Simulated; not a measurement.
# Zr2Ni: one candidate structure, part 3 of 4

Where does Zr2Ni go from the start given, AlB2 type (P6/mmm, No. 191)?

DFT PBE, scalar-relativistic, plane waves, PAW. Earlier steps stand in the parts before.

## (4) Coarse relaxation

input.yaml reads:

```yaml
crystal:
  lattice:
    - [4.7461663883, 0.0, 0.0]
    - [-2.3730831941, 4.1103006629, 0.0]
    - [0.0, 0.0, 2.7478950609]
  atoms:
    - { symbol: Zr, position: [0.3333333333, 0.6666666667, 0.5] }
    - { symbol: Zr, position: [0.6666666667, 0.3333333333, 0.5] }
    - { symbol: Ni, position: [0.0, 0.0, 0.0] }
basis:
  ecutwfc: 420
kpoints:
  mp_grid: { grid: [6, 6, 6] }
hamiltonian:
  xc: pbe
scf:
  occupations: { method: gaussian, width: 0.1 }
  lower_state_search: "off"
output:
  forces: true
  stress: true
  eigenvalues: true
relax:
  adjacent_minimum: "off"
  f_tol: 0.04
  max_steps: 70
  cell: { stress_tol: 0.4 }
```

On the command line:

```sh
dft run input.yaml --threads 1 --pin off --max-ram 2560MiB --backend cpu --events-out ev --progress --plain --runs-dir out
```

The log of the run:

```text
Warning: RAYON_NUM_THREADS=1 ignored (pool sized by the plan → 1); use --threads N
Engine: dft, x86_64-unknown-linux-gnu
Pseudopotentials: kind: paw
Pseudopotential: Zr, paw, valence charge 12, recommended cutoff 420 eV (normal), Zr.paw
Pseudopotential: Ni, paw, valence charge 18, recommended cutoff 420 eV (normal), Ni.paw
Functional definition: PBE
  parameter kappa = 0.804
  parameter beta = 0.06672455060314922
  exchange = pbe_x(kappa = kappa, mu = beta*pi^2/3)
  correlation = pbe_c(beta = beta)
Crystal: 3 atoms, lattice volume = 53.606 Å³
Basis set: ecut = 420 eV, 1035 PW (Γ), exchange–correlation on 64×64×40 points (8 copies of the dense FFT grid, shifted against one another)
Bands: 26, of which v1, the nominal top of the filled ones, is band 21 counted from 1 (20 counted from 0)
Symmetry: 24 space group operations
Space group: P6/mmm (ITA 191), of the structure as read, at distance tolerance 3.8e-5 Å
k-points: 28 of 216
Non-local potential: Zr, projectors of the file, l = 0: 3, l = 1: 2, l = 2: 2, l = 3: 2
Non-local potential: Ni, projectors of the file, l = 0: 3, l = 1: 2, l = 2: 3, l = 3: 1
PAW form: soft (Blöchl's): semilocal exchange-correlation on the pseudo side does not see the compensation charge
PAW one-centre angular grid: Zr, 590 points (default); XC on 64 Gauss nodes
PAW one-centre angular grid: Ni, 590 points (default); XC on 64 Gauss nodes
Initial density: superposition of atomic densities (neutral atoms: chi_scale 0, normalization atom), corrected by the library's trained network
Initial wavefunctions: pseudopotential atomic-orbital guess
Functional: x = pbe(κ = 0.804, μ = 0.2195149727645171), c = pbe(β = 0.06672455060314922)
SCF iter   1: F=—  HF=-14206.534654 eV  |F-HF|=—  |Δ(HF+E_count)|=         —  Δρ=1.48e-2  dr2=8.06e-2  ethr=1.77e-3  ⟨swp⟩=4.0  Hψ=2487  notcnv=0
preconditioner: auto → none  [metal: Δε(μ)=0.014 eV  Ē_g=13.544 eV  σ=0.100 eV  W_gap=0.08  n_scr=8 (ndim 8)  ℏωp=27.8 eV  f_vac=0.000  D(μ)=3.81/eV (n_scr^D=44)  sad-step TF]
SCF iter   2: F=—  HF=-14206.528817 eV  |F-HF|=—  |Δ(HF+E_count)|=   5.84e-3  Δρ=4.85e-3  dr2=9.97e-3  ethr=1.92e-4  ⟨swp⟩=1.5  Hψ=971  notcnv=0
SCF iter   3: F=—  HF=-14206.526995 eV  |F-HF|=—  |Δ(HF+E_count)|=   1.82e-3  Δρ=1.22e-3  dr2=6.46e-4  ethr=2.37e-5  ⟨swp⟩=2.2  Hψ=1004  notcnv=0
SCF iter   4: F=—  HF=-14206.526994 eV  |F-HF|=—  |Δ(HF+E_count)|=   2.42e-7  Δρ=5.29e-4  dr2=7.67e-5  ethr=1.54e-6  ⟨swp⟩=2.4  Hψ=933  notcnv=0
SCF iter   5: F=—  HF=-14206.526982 eV  |F-HF|=—  |Δ(HF+E_count)|=   1.26e-5  Δρ=7.50e-5  dr2=1.57e-6  ethr=1.83e-7  ⟨swp⟩=2.0  Hψ=1029  notcnv=0
SCF iter   6: F=—  HF=-14206.526982 eV  |F-HF|=—  |Δ(HF+E_count)|=   8.82e-8  Δρ=3.92e-5  dr2=4.17e-7  ethr=3.73e-9  ⟨swp⟩=2.0  Hψ=1307  notcnv=0
SCF iter   7: F=-14206.526982 eV  HF=-14206.526982 eV  |F-HF|=1.04e-8  |Δ(HF+E_count)|=   3.33e-8  Δρ=7.23e-6  dr2=1.43e-8  ethr=2.38e-10  ⟨swp⟩=4.4  Hψ=2772  notcnv=0
SCF 1 converged in 7 iterations: F = -14206.526982 eV  dr2 = 1.43e-8
relax step   1: F+E_penalty+E_count = -14206.52698188 eV  Δ(F+E_penalty+E_count) = +0.000e0 eV  max|allowed force component| = 6.785e-17 eV/Å  Δτ_max = 0.0000 Å  P = +1.300 GPa  Ω = 53.606 Å³  (7 SCF iters, dr2 threshold 1.00e-7 eV, accepted)
Crystal: 3 atoms, lattice volume = 54.539 Å³
Basis set: ecut = 420 eV, 1071 PW (Γ), exchange–correlation on 64×64×40 points (8 copies of the dense FFT grid, shifted against one another)
Initial density: handed on by an earlier stage of this run
Initial wavefunctions: those handed on with the density
iter 1 solved again at ethr=3.21e-4 eV; its pass at ethr=3.10e-3 eV (dr2=1.35e-1 eV) is discarded
SCF iter   1: F=—  HF=-14206.550142 eV  |F-HF|=—  |Δ(HF+E_count)|=         —  Δρ=1.57e-2  dr2=1.38e-1  ethr=3.21e-4  ⟨swp⟩=1.4  Hψ=3716  notcnv=0
preconditioner: auto → none  [metal: Δε(μ)=0.041 eV  Ē_g=3.644 eV  σ=0.100 eV  W_gap=0.23  n_scr=8 (ndim 8)  ℏωp=21.3 eV  f_vac=0.000  D(μ)=4.35/eV (n_scr^D=56)]
SCF iter   2: F=—  HF=-14206.538069 eV  |F-HF|=—  |Δ(HF+E_count)|=   1.21e-2  Δρ=4.22e-3  dr2=1.08e-2  ethr=3.21e-4  ⟨swp⟩=1.1  Hψ=732  notcnv=0
SCF iter   3: F=—  HF=-14206.537403 eV  |F-HF|=—  |Δ(HF+E_count)|=   6.66e-4  Δρ=1.10e-3  dr2=4.86e-4  ethr=2.58e-5  ⟨swp⟩=1.5  Hψ=741  notcnv=0
SCF iter   4: F=—  HF=-14206.537408 eV  |F-HF|=—  |Δ(HF+E_count)|=   4.98e-6  Δρ=2.67e-4  dr2=1.80e-5  ethr=1.16e-6  ⟨swp⟩=2.0  Hψ=937  notcnv=0
SCF iter   5: F=—  HF=-14206.537401 eV  |F-HF|=—  |Δ(HF+E_count)|=   7.08e-6  Δρ=6.92e-5  dr2=6.07e-7  ethr=4.29e-8  ⟨swp⟩=2.0  Hψ=1238  notcnv=0
SCF iter   6: F=-14206.537402 eV  HF=-14206.537402 eV  |F-HF|=1.24e-8  |Δ(HF+E_count)|=   1.10e-6  Δρ=7.54e-6  dr2=1.39e-8  ethr=7.14e-10  ⟨swp⟩=5.2  Hψ=3180  notcnv=0
SCF 2 converged in 6 iterations: F = -14206.537402 eV  dr2 = 1.39e-8
relax step   2: F+E_penalty+E_count = -14206.53740235 eV  Δ(F+E_penalty+E_count) = -1.042e-2 eV  max|allowed force component| = 7.401e-17 eV/Å  Δτ_max = 0.0000 Å  P = -1.082 GPa  Ω = 54.539 Å³  energy of the carried Pulay correction = -1.838e-4 eV  (6 SCF iters, dr2 threshold 3.00e-7 eV, accepted)
Crystal: 3 atoms, lattice volume = 54.112 Å³
Basis set: ecut = 420 eV, 1047 PW (Γ), exchange–correlation on 64×64×40 points (8 copies of the dense FFT grid, shifted against one another)
iter 1 solved again at ethr=5.88e-5 eV; its pass at ethr=3.10e-3 eV (dr2=2.47e-2 eV) is discarded
SCF iter   1: F=—  HF=-14206.549719 eV  |F-HF|=—  |Δ(HF+E_count)|=         —  Δρ=6.65e-3  dr2=2.43e-2  ethr=5.88e-5  ⟨swp⟩=2.0  Hψ=3523  notcnv=0
preconditioner: auto → none  [metal: Δε(μ)=0.032 eV  Ē_g=13.524 eV  σ=0.100 eV  W_gap=0.17  n_scr=8 (ndim 8)  ℏωp=27.6 eV  f_vac=0.000  D(μ)=3.93/eV (n_scr^D=44)]
SCF iter   2: F=—  HF=-14206.547841 eV  |F-HF|=—  |Δ(HF+E_count)|=   1.88e-3  Δρ=1.99e-3  dr2=2.41e-3  ethr=5.80e-5  ⟨swp⟩=1.0  Hψ=728  notcnv=0
SCF iter   3: F=—  HF=-14206.547696 eV  |F-HF|=—  |Δ(HF+E_count)|=   1.45e-4  Δρ=5.34e-4  dr2=1.18e-4  ethr=5.73e-6  ⟨swp⟩=1.0  Hψ=728  notcnv=0
SCF iter   4: F=—  HF=-14206.547692 eV  |F-HF|=—  |Δ(HF+E_count)|=   4.66e-6  Δρ=1.24e-4  dr2=4.16e-6  ethr=2.81e-7  ⟨swp⟩=2.0  Hψ=883  notcnv=0
iter 5 did not close the SCF: its close was put off for the readings that it lacked (scf_convergence_deferred on its scf_iter line)
SCF iter   5: F=-14206.547691 eV  HF=-14206.547691 eV  |F-HF|=2.21e-7  |Δ(HF+E_count)|=   9.55e-7  Δρ=3.13e-5  dr2=1.21e-7  ethr=9.91e-9  ⟨swp⟩=2.0  Hψ=1303  notcnv=0
SCF iter   6: F=-14206.547691 eV  HF=-14206.547691 eV  |F-HF|=3.81e-9  |Δ(HF+E_count)|=   2.32e-7  Δρ=3.79e-6  dr2=3.36e-9  ethr=2.88e-10  ⟨swp⟩=3.0  Hψ=2577  notcnv=0
SCF 3 converged in 6 iterations: F = -14206.547691 eV  dr2 = 3.36e-9
relax step   3: F+E_penalty+E_count = -14206.54769103 eV  Δ(F+E_penalty+E_count) = -1.029e-2 eV  max|allowed force component| = 8.018e-17 eV/Å  Δτ_max = 0.0000 Å  P = -0.135 GPa  Ω = 54.112 Å³  energy of the carried Pulay correction = -1.008e-4 eV  (6 SCF iters, dr2 threshold 3.00e-7 eV, accepted)
Crystal: 3 atoms, lattice volume = 54.056 Å³
iter 1 solved again at ethr=9.06e-7 eV; its pass at ethr=3.10e-3 eV (dr2=3.81e-4 eV) is discarded
SCF iter   1: F=—  HF=-14206.547873 eV  |F-HF|=—  |Δ(HF+E_count)|=         —  Δρ=8.43e-4  dr2=3.90e-4  ethr=9.06e-7  ⟨swp⟩=2.0  Hψ=3489  notcnv=0
preconditioner: auto → none  [insulator: Δε(μ)=0.140 eV  Ē_g=13.582 eV  σ=0.100 eV  W_gap=0.52  n_scr=8 (ndim 8)  ℏωp=27.7 eV  f_vac=0.000  D(μ)=3.99/eV (n_scr^D=44)  ε∞_Penn≈5.1]
SCF iter   2: F=—  HF=-14206.547842 eV  |F-HF|=—  |Δ(HF+E_count)|=   3.13e-5  Δρ=2.31e-4  dr2=3.36e-5  ethr=9.06e-7  ⟨swp⟩=1.0  Hψ=728  notcnv=0
SCF iter   3: F=—  HF=-14206.547837 eV  |F-HF|=—  |Δ(HF+E_count)|=   4.59e-6  Δρ=8.38e-5  dr2=2.83e-6  ethr=8.00e-8  ⟨swp⟩=1.0  Hψ=729  notcnv=0
iter 4 did not close the SCF: its close was put off for the readings that it lacked (scf_convergence_deferred on its scf_iter line)
SCF iter   4: F=-14206.547837 eV  HF=-14206.547837 eV  |F-HF|=9.09e-8  |Δ(HF+E_count)|=   9.08e-8  Δρ=1.87e-5  dr2=9.78e-8  ethr=6.73e-9  ⟨swp⟩=2.0  Hψ=904  notcnv=0
iter 5 did not close the SCF: its close was put off for the readings that it lacked (scf_convergence_deferred on its scf_iter line)
SCF iter   5: F=-14206.547837 eV  HF=-14206.547837 eV  |F-HF|=3.11e-9  |Δ(HF+E_count)|=   2.58e-8  Δρ=5.32e-6  dr2=4.22e-9  ethr=2.33e-10  ⟨swp⟩=2.0  Hψ=1324  notcnv=0
SCF iter   6: F=-14206.547837 eV  HF=-14206.547837 eV  |F-HF|=4.73e-10  |Δ(HF+E_count)|=   5.05e-9  Δρ=1.20e-6  dr2=4.25e-10  ethr=1.00e-11  ⟨swp⟩=1.3  Hψ=2215  notcnv=0
SCF 4 converged in 6 iterations: F = -14206.547837 eV  dr2 = 4.25e-10
relax step   4: F+E_penalty+E_count = -14206.54783711 eV  Δ(F+E_penalty+E_count) = -1.461e-4 eV  max|allowed force component| = 1.295e-16 eV/Å  Δτ_max = 0.0000 Å  P = -0.005 GPa  Ω = 54.056 Å³  energy of the carried Pulay correction = -8.989e-5 eV  (6 SCF iters, dr2 threshold 3.00e-7 eV, accepted)
Initial wavefunctions: pseudopotential atomic-orbital guess (no wavefunctions were taken with the density)
iter 1 solved again at ethr=1.34e-8 eV; its pass at ethr=3.10e-3 eV (dr2=5.61e-6 eV) is discarded
SCF iter   1: F=—  HF=-14206.547780 eV  |F-HF|=—  |Δ(HF+E_count)|=         —  Δρ=3.05e-4  dr2=1.07e-6  ethr=1.34e-8  ⟨swp⟩=3.0  Hψ=4747  notcnv=0
preconditioner: auto → none  [insulator: Δε(μ)=0.141 eV  Ē_g=13.583 eV  σ=0.100 eV  W_gap=0.53  n_scr=8 (ndim 8)  ℏωp=27.7 eV  f_vac=0.000  D(μ)=4.00/eV (n_scr^D=44)  ε∞_Penn≈5.1]
SCF iter   2: F=—  HF=-14206.547891 eV  |F-HF|=—  |Δ(HF+E_count)|=   1.11e-4  Δρ=1.52e-4  dr2=2.67e-7  ethr=2.56e-9  ⟨swp⟩=1.0  Hψ=728  notcnv=0
iter 3 did not close the SCF: its close was put off for the readings that it lacked (scf_convergence_deferred on its scf_iter line)
SCF iter   3: F=-14206.547927 eV  HF=-14206.547927 eV  |F-HF|=5.48e-10  |Δ(HF+E_count)|=   3.61e-5  Δρ=1.63e-6  dr2=8.34e-10  ethr=6.35e-10  ⟨swp⟩=1.0  Hψ=728  notcnv=0
iter 4 did not close the SCF: its close was put off for the readings that it lacked (scf_convergence_deferred on its scf_iter line)
SCF iter   4: F=-14206.547927 eV  HF=-14206.547927 eV  |F-HF|=3.64e-12  |Δ(HF+E_count)|=  9.26e-10  Δρ=2.56e-7  dr2=1.69e-11  ethr=1.99e-12  ⟨swp⟩=2.1  Hψ=1292  notcnv=0
iter 5 did not close the SCF: its close was put off for the readings that it lacked (scf_convergence_deferred on its scf_iter line)
SCF iter   5: F=-14206.547927 eV  HF=-14206.547927 eV  |F-HF|=1.82e-12  |Δ(HF+E_count)|=  1.82e-11  Δρ=1.77e-7  dr2=8.25e-12  ethr=1.00e-12  ⟨swp⟩=1.0  Hψ=728  notcnv=0
iter 6 did not close the SCF: its close was put off for the readings that it lacked (scf_convergence_deferred on its scf_iter line)
SCF iter   6: F=-14206.547927 eV  HF=-14206.547927 eV  |F-HF|=7.28e-12  |Δ(HF+E_count)|=  1.82e-12  Δρ=4.42e-8  dr2=8.80e-13  ethr=1.00e-12  ⟨swp⟩=1.0  Hψ=728  notcnv=0
SCF iter   7: F=-14206.547927 eV  HF=-14206.547927 eV  |F-HF|=3.64e-12  |Δ(HF+E_count)|=    0.00e0  Δρ=1.56e-8  dr2=1.27e-13  ethr=1.00e-12  ⟨swp⟩=1.3  Hψ=1581  notcnv=0
SCF 5 converged in 7 iterations: F = -14206.547927 eV  dr2 = 1.27e-13
relax step   5: F+E_penalty+E_count = -14206.54792732 eV  Δ(F+E_penalty+E_count) = -9.021e-5 eV  max|allowed force component| = 9.252e-17 eV/Å  Δτ_max = 0.0000 Å  P = -0.004 GPa  Ω = 54.056 Å³  stress off target by 4.98e-3 GPa  SCF on the basis re-selected at this cell (its energy is not comparable with the rows above)  (7 SCF iters)
basis re-selected at this cell: Δ(F+E_penalty+E_count) = -9.021e-5 eV, ΔP = +0.000 GPa vs the last step (what re-selecting the basis moved, of the pressure what is left beyond the Pulay correction that the steps carried, after the strain that the cell walked since its last selection, with what the two solves' SCF thresholds leave and, on support functions, any second-order correction that the steps lacked; it is no measure of the basis error at this ecutwfc). This SCF's stress stands 4.98e-3 GPa from its target on what of the cell is left free (relax.cell.stress_tol is 4.00e-1 GPa) and its largest allowed force component is 9.25e-17 eV/Å (relax.f_tol is 4.00e-2 eV/Å): within both
SCF converged after 7 iterations
Free energy (F): -14206.547927 eV
Harris-Foulkes:  -14206.547927 eV  (|F-HF|=3.64e-12)
Internal energy: -14206.527930 eV  (E = F + TS)
E sigma→0 (E₀):  -14206.537928 eV
Entropy (-TS):   -0.019998 eV (-6.666 meV/atom)
Fermi energy:    15.525643 eV
--- Per-component energies (eV) ---
  E_band       = -480.634738
  E_kinetic    = 952.088111
  E_local      = -5465.096287  (includes V_loc(G=0)·N_el)
  E_nonlocal   = 798.616429
  E_hartree    = 2207.166202
  E_xc         = -408.766797
  E_vxc        = -492.183039  (∫ρ·V_xc dr)
  E_paw        = -7539.315716  (= ΣΔE_a)
  E_vpaw       = -688.392910  (= ΣTr[D̂ρ^β])
  E_aug_tail   = 0.000534  (compensation charges beyond the density's cutoff)
  E_ewald      = -4751.220405
  E_smearing   = -0.019998  (= −TS)
  E_closure    = 0.000000  (closes the sum)
  Σ components = -14206.547927   (vs F -14206.547927, Δ=0.00e0)
--- Forces (eV/Å), atoms counted from 1 ---
  atom   1  Zr    -0.00000000     0.00000000     0.00000000
  atom   2  Zr     0.00000000    -0.00000000     0.00000000
  atom   3  Ni    -0.00000000     0.00000000     0.00000000
  max |Σ_I F_I| component: 3.70e-17 eV/Å
--- Stress (GPa, compression-positive) ---
       -0.004975      -0.000000       0.000000
        0.000000      -0.004975       0.000000
        0.000000       0.000000      -0.003074
  P = ⅓ Tr σ = -0.0043 GPa (-0.043 kbar)
--- Band table (eV; the first three rows and the last of 28) ---
  k-point 0: bands = ["-87.4761", "-47.9012", "-47.9012", "-47.7535", "-33.2247", "-32.7972", "-11.8656", "-11.8656", "-10.5672", "-10.5672", "-10.3153", "-10.0133", "9.3360", "12.7396", "13.8003", "13.8003", "14.3517", "14.3517", "14.4424", "14.4747", "14.4747", "15.1948", "16.4534", "16.4534", "18.8361", "18.8361"]
  k-point 1: bands = ["-87.4756", "-47.9006", "-47.9006", "-47.7606", "-33.1729", "-32.7489", "-11.8098", "-11.8098", "-10.7535", "-10.5257", "-10.5257", "-10.4013", "9.9991", "13.3094", "13.5875", "13.5875", "13.7518", "13.7518", "15.1192", "15.2336", "15.2336", "16.2360", "16.2360", "16.6702", "17.7297", "17.7297"]
  k-point 2: bands = ["-87.4747", "-47.8994", "-47.8994", "-47.7748", "-33.0673", "-32.6505", "-11.6959", "-11.6959", "-11.5610", "-11.1257", "-10.4414", "-10.4414", "11.6086", "12.8718", "12.8718", "13.3324", "13.3324", "13.9537", "15.5583", "15.5583", "15.9219", "15.9219", "16.5235", "17.4871", "17.4871", "18.4085"]
  k-point 27: bands = ["-87.4742", "-47.8988", "-47.8988", "-47.7820", "-32.8106", "-32.8106", "-11.8039", "-11.7041", "-11.7041", "-11.0232", "-11.0232", "-10.2006", "11.4693", "13.4144", "13.4144", "13.7513", "13.8009", "13.8009", "14.1090", "14.1090", "15.1796", "16.1952", "16.1952", "18.4800", "18.7789", "20.3532"]
--- Relaxed structure (4 steps of the walk, 4 accepted, 1 SCFs on fresh bases) ---
  F+E_penalty+E_count = -14206.54792732 eV   max|allowed force component| = 9.252e-17 eV/Å   (the final SCF, on the basis selected at the relaxed cell)
  cell:  # Å, volume = 54.0562 Å³
    - [4.718317304737026, -2.8698191283257785e-11, 0.0]
    - [-2.35915865234366, 4.086182649032336, 0.0]
    - [0.0, 0.0, 2.8037560145326124]
  atoms:
    - { symbol: Zr, position: [0.33333333333333337, 0.6666666666666667, 0.5] }
    - { symbol: Zr, position: [0.6666666666666666, 0.33333333333333337, 0.5] }
    - { symbol: Ni, position: [-3.0259606660045795e-35, 2.6031212017830597e-36, 0.0] }
```

It took 6.7 s on 1 thread of Intel Xeon 6975P-C (Granite Rapids), shared host; peak memory 0.41 GiB.

Relaxation path:

```csv
step,E - E(step 1) (eV/cell),largest force component (eV/Å),pressure (GPa),volume (Å³)
1,0.0000,0.0000,1.30,53.61
2,-0.0104,0.0000,-1.08,54.54
3,-0.0207,0.0000,-0.14,54.11
4,-0.0209,0.0000,0.00,54.06
5,-0.0209,0.0000,0.00,54.06
```

Step 1 is the start. Step 5 repeats the geometry before it on a plane-wave basis chosen anew for that cell, so its energy need not be comparable with the rows above.

|  | before | after | change |
| --- | --- | --- | --- |
| a (Å) | 4.746 | 4.718 | -0.6 % |
| b (Å) | 4.746 | 4.718 | -0.6 % |
| c (Å) | 2.748 | 2.804 | +2.0 % |
| volume (Å³/atom) | 17.87 | 18.02 | +0.8 % |
| shortest distance (Å) | 2.740 | 2.724 | -0.6 % |
| space group (0.01 Å) | P6/mmm | P6/mmm | same |

Forces and stress were held to the start's 24 operations: a distortion of lower symmetry was not tested.

(Continued in part 4 of 4.)
